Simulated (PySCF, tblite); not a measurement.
# C₂H₄BO₂ radical: geometry, infrared bands and EPR parameters

What infrared bands and EPR parameters should C₂H₄BO₂ radical (`C=[C]B(O)O`) show?

The runs use tblite 0.8.0 and PySCF 2.14.0, with density-fitted response routines of our own; the level of theory stands in each step. All values are computed, except where a source is named. Atoms count from 0, in the outputs and in this text.

## Step 1: Starting geometry

9 atoms, charge 0, multiplicity 2; geometry from: force field or distance geometry start.

Bonds of the start (Å): C0–C1 1.35, C1–B2 1.55, B2–O3 1.46, B2–O4 1.47, C0–H5 1.08, C0–H6 1.06, O3–H7 0.99, O4–H8 1.00.

## Step 2: Optimising the geometry with GFN2-xTB

The job: settings as JSON, then the geometry in Å.

```
{"job": {"kind": "relax", "xc": "GFN2-xTB", "basis": "xTB"}, "charge": 0, "multiplicity": 2}
C      1.565700    -0.268800    -0.192100
C      0.611100     0.076300    -1.079200
B     -0.812700     0.266900    -0.492300
O     -1.654300    -0.923400    -0.488400
O     -1.070900     1.449900     0.334700
H      1.299300    -0.388000     0.851200
H      2.566300    -0.415600    -0.516100
H     -2.007700    -1.124900     0.416000
H     -0.483200     1.333600     1.141000
```

Started as:

```bash
> OMP_NUM_THREADS=1 python probes_run.py task.json out
```

This one command runs all jobs of the session in turn.

Log:

```text
step      E/eV     max force
  0    -424.16468    2.983
  1    -424.46971    2.644
  2    -424.63429    1.268
  3    -424.67237    0.726
  4    -424.70354    0.814
  5    -424.83058    1.641
  6    -424.94343    2.317
  7    -425.11159    1.918
  8    -425.28497    0.770
  9    -425.28716    2.264
 10    -425.37890    0.744
 11    -425.42507    0.675
 12    -425.51703    1.273
 13    -425.54784    0.461
 14    -425.56975    0.505
 15    -425.60580    0.549
 16    -425.63306    0.522
 17    -425.66373    0.472
 18    -425.68060    0.438
 19    -425.69585    0.569
 20    -425.71389    0.575
 21    -425.73348    0.670
 22    -425.75906    0.497
 23    -425.77723    0.506
 24    -425.79470    0.471
 25    -425.80939    0.348
 26    -425.81618    0.687
 27    -425.82425    0.310
 28    -425.82795    0.271
 29    -425.83286    0.206
 30    -425.83638    0.247
 31    -425.84070    0.228
 32    -425.84421    0.145
 33    -425.84683    0.149
 34    -425.84884    0.144
 35    -425.84985    0.107
 36    -425.85038    0.095
 37    -425.85070    0.059
 38    -425.85116    0.064
 39    -425.85146    0.060
 40    -425.85170    0.033
 41    -425.85186    0.037
 42    -425.85206    0.069
 43    -425.85228    0.068
 44    -425.85248    0.053
 45    -425.85261    0.036
 46    -425.85270    0.029
 47    -425.85277    0.031
 48    -425.85285    0.030
 49    -425.85291    0.029
 50    -425.85296    0.027
 51    -425.85300    0.021
 52    -425.85303    0.021
 53    -425.85308    0.032
 54    -425.85314    0.045
 55    -425.85323    0.051
 56    -425.85331    0.041
 57    -425.85337    0.019
 58    -425.85341    0.015
 59    -425.85343    0.015
 60    -425.85345    0.017
 61    -425.85348    0.016
 62    -425.85350    0.010
 63    -425.85351    0.008
```

The steps of the relaxation: (not every step is listed)

```csv
step,energy from step 0 (eV),largest force (eV/Å)
0,0.0000,2.9829
1,-0.3050,2.6439
2,-0.4696,1.2682
3,-0.5077,0.7262
4,-0.5389,0.8136
5,-0.6659,1.6414
6,-0.7788,2.3174
7,-0.9469,1.9181
8,-1.1203,0.7696
13,-1.3832,0.4615
18,-1.5159,0.4380
23,-1.6125,0.5060
28,-1.6633,0.2707
33,-1.6822,0.1485
38,-1.6865,0.0638
43,-1.6876,0.0679
48,-1.6882,0.0296
53,-1.6884,0.0319
58,-1.6887,0.0153
59,-1.6888,0.0150
60,-1.6888,0.0175
61,-1.6888,0.0157
62,-1.6888,0.0105
63,-1.6888,0.0076
```

Close pairs (by a distance rule), those that changed most:

```csv
bond,before (Å),after (Å),change (Å)
B2–O3,1.458,1.362,-0.095
B2–O4,1.466,1.379,-0.088
C0–C1,1.348,1.286,-0.062
O4–H8,1.005,0.954,-0.050
C1–B2,1.552,1.503,-0.049
O3–H7,0.992,0.957,-0.035
C0–H6,1.062,1.087,+0.025
C0–H5,1.083,1.087,+0.004
```

The end geometry stands in the next job.

## Step 3: Harmonic vibrations with GFN2-xTB

The job: settings as JSON, then the geometry in Å.

```
{"job": {"kind": "ir", "xc": "GFN2-xTB", "basis": "xTB"}, "charge": 0, "multiplicity": 2}
C      1.888196    -0.362039    -0.118646
C      0.614094    -0.191066    -0.068789
B     -0.870272     0.032706    -0.002386
O     -1.712671    -0.959333    -0.405458
O     -1.424909     1.210244     0.452346
H      2.465690    -0.779642     0.702408
H      2.489203    -0.111729    -0.989372
H     -2.633644    -0.711590    -0.324062
H     -0.802125     1.878441     0.728779
```

Log:

```text
mode    cm-1     km/mol
  1     121.2      4.48
  2     129.6      1.38
  3     275.0      0.19
  4     365.3     21.32
  5     474.7      4.52
  6     480.1      0.00
  7     500.2     90.10
  8     583.5    305.88
  9     711.3     13.86
 10     868.6     26.64
 11     887.0      3.16
 12     940.7    152.99
 13     952.8    149.84
 14    1194.2    502.81
 15    1245.4    341.32
 16    1361.7     66.78
 17    1881.3      5.47
 18    2919.6     14.48
 19    2954.6     20.64
 20    3632.5     26.58
 21    3674.8      9.65
```

Which atoms move in the most intense modes:

```csv
cm⁻¹,km/mol,atoms
500,90.1,H8 85 %
584,305.9,"H7 67 %, B2 16 %, O3 11 %"
869,26.6,"H6 38 %, H5 38 %, C0 23 %"
941,153.0,"H7 53 %, O3 22 %"
953,149.8,"H8 70 %, O4 13 %, H7 12 %"
1194,502.8,"B2 65 %, O4 15 %"
1245,341.3,"B2 64 %, O3 15 %"
1362,66.8,"H5 42 %, H6 42 %"
```

## Step 4: EPR parameters: B3LYP/pcH-1

The job, as its differences from that of step 3:

```diff
@@ -1,2 +1,2 @@
-{"job": {"kind": "ir", "xc": "GFN2-xTB", "basis": "xTB"}, "charge": 0, "multiplicity": 2}
+{"job": {"kind": "epr", "basis": "pcH-1"}, "charge": 0, "multiplicity": 2}
 C      1.888196    -0.362039    -0.118646
```

Method: UKS B3LYP, pcH-1 on B C H O, non-relativistic, mean-field spin-orbit, GIAO.

Log:

```text
UKS, coarse grid
  cycle   1  E = -253.80707196  |g| = 6.79e-01
  cycle   2  E = -253.59254627  |g| = 1.04e+00
  cycle   3  E = -253.96733242  |g| = 8.01e-02
  cycle   4  E = -253.97008865  |g| = 3.24e-02
  cycle   5  E = -253.97061095  |g| = 1.25e-02
  cycle   6  E = -253.97068972  |g| = 5.31e-03
  cycle   7  E = -253.97071296  |g| = 1.92e-03
  cycle   8  E = -253.97072099  |g| = 9.29e-04
UKS, final grid
  cycle   1  E = -253.97072075  |g| = 9.13e-04
  cycle   2  E = -253.97072093  |g| = 1.35e-03
  cycle   3  E = -253.97072179  |g| = 2.89e-04
  cycle   4  E = -253.97072197  |g| = 2.06e-04
  cycle   5  E = -253.97072210  |g| = 9.15e-05
  cycle   6  E = -253.97072210  |g| = 1.34e-05
E = -253.97072210 Eh   <S^2> = 0.7570 (exact 0.7500)
g shifts (ppm)      1          2          3
  rmc          -147       -147       -147
  gc              1         34         30
  oz_so         -10        118        957
  total        -156          5        840
hyperfine (MHz)  atom isotope    a_iso     a_fc   dipolar eigenvalues
    0   13C     -57.27     -57.27    -14.36      3.77     10.59
    1   13C      54.18      54.18    -76.58    -59.71    136.29
    2   11B     -31.35     -31.35     -7.02      0.66      6.36
    3   17O      -4.33      -4.33    -15.79      7.04      8.75
    4   17O      -4.29      -4.29    -13.67      6.25      7.43
    5    1H     176.56     176.56     -4.78     -3.07      7.85
    6    1H     176.56     176.56     -4.77     -3.07      7.84
    7    1H      -4.55      -4.55     -4.83     -3.03      7.85
    8    1H      -3.32      -3.32     -4.31     -0.82      5.13
```

Wall time 16 s (1 thread of Arm Neoverse V2, shared host); peak memory 0.63 GiB.

Principal g values 2.00216, 2.00232, 2.00316; g(iso) = 2.00255, against 2.00232 for a free electron.

Hyperfine couplings; where a row names several nuclei, a(iso) is their mean (it holds for fast rotation or exchange) and the dipolar term the largest among them:

```csv
nuclei,isotope,a(iso) (MHz),"a(iso) (G, at g = 2.0023)",largest dipolar term (MHz)
"H5, H6",1H,176.6,63.0,7.8
C0,13C,-57.3,-20.4,-14.4
C1,13C,54.2,19.3,136.3
B2,11B,-31.4,-11.2,-7.0
"O3, O4",17O,-4.3,-1.5,-15.8
"H7, H8",1H,-3.9,-1.4,7.9
```

Mulliken spin populations:

```csv
atom,value (e)
C0,-0.17
C1,0.94
B2,0.02
O3,0.04
O4,0.04
H5,0.07
H6,0.07
H7,0.00
H8,0.00
```

In first order the couplings over 0.8 MHz of 1H, 11B give 36 distinct lines over 162.4 G, if the averaged nuclei exchange fast.

The fields below are evaluated on a grid from the run's orbitals.

ELF in a plane through or near 7 of the atoms.

Values, 10 rows by 14 columns:
```
0.00 0.00 0.00 0.00 0.00 0.00 0.00 0.00 0.00 0.00 0.00 0.00 0.00 0.00
0.00 0.00 0.00 0.00 0.00 0.00 0.00 0.00 0.00 0.00 0.00 0.00 0.00 0.00
0.00 0.00 0.00 0.00 0.00 0.00 0.00 0.25 0.85 0.26 0.04 0.00 0.00 0.00
0.00 0.00 0.00 0.08 0.37 0.52 0.09 0.17 0.96 0.77 0.68 0.16 0.00 0.00
0.00 0.00 0.03 0.36 0.61 0.88 0.65 0.47 0.70 0.76 0.67 0.16 0.00 0.00
0.00 0.00 0.04 0.60 0.56 0.87 0.72 0.94 0.77 0.29 0.12 0.08 0.00 0.00
0.00 0.00 0.02 0.22 0.57 0.78 0.58 0.09 0.70 0.63 0.98 0.86 0.04 0.00
0.00 0.00 0.00 0.04 0.24 0.39 0.07 0.02 0.70 0.78 0.23 0.10 0.00 0.00
0.00 0.00 0.00 0.00 0.00 0.00 0.00 0.00 0.07 0.09 0.01 0.00 0.00 0.00
0.00 0.00 0.00 0.00 0.00 0.00 0.00 0.00 0.00 0.00 0.00 0.00 0.00 0.00
```
The map spans 10.2 Å across and 9.0 Å up, centred on the molecule. Atoms in the plane (x, y in Å): C0 (-1.9, -0.1), C1 (-0.6, -0.1), B2 (0.9, -0.1), O3 (1.6, -1.3), O4 (1.6, 1.1), H7 (2.5, -1.1), H8 (1.1, 1.9).

On the surface of density 0.002 e/bohr³ the electrostatic potential runs from -1.58 V near O3 to 2.43 V near H8.

The spin density lies nearest to C1 65 %; B2 8 %; C0 7 % (beta excess); H5, H6 about 6 % each.

## Step 5: Results

```
                                 quantity                    value
strongest single infrared mode (GFN2-xTB)    1194 cm⁻¹, 503 km/mol
             zero-point energy (GFN2-xTB)            37.4 kcal/mol
                           g(iso) (B3LYP)                  2.00255
                                     ⟨S²⟩       0.757 (exact 0.75)
       largest a(iso) (averaged by class)  1H on H5, H6, 176.6 MHz
    surface potential, least and greatest       -1.58 V and 2.43 V
```

In words: Relaxing lowered the energy by 1.689 eV in 63 steps; the close pair that moved most is B2–O3, from 1.458 to 1.362 Å. No mode is imaginary among the 21: a minimum at this level. The strongest single mode, at 1194 cm⁻¹, moves mainly B2. Unscaled tight-binding wavenumbers are off by several per cent, some by more. Its intensities can rank the bands wrongly. C1 carries the largest spin population, 0.94 e. The isotropic g lies 0.2 ppt above the free-electron value.
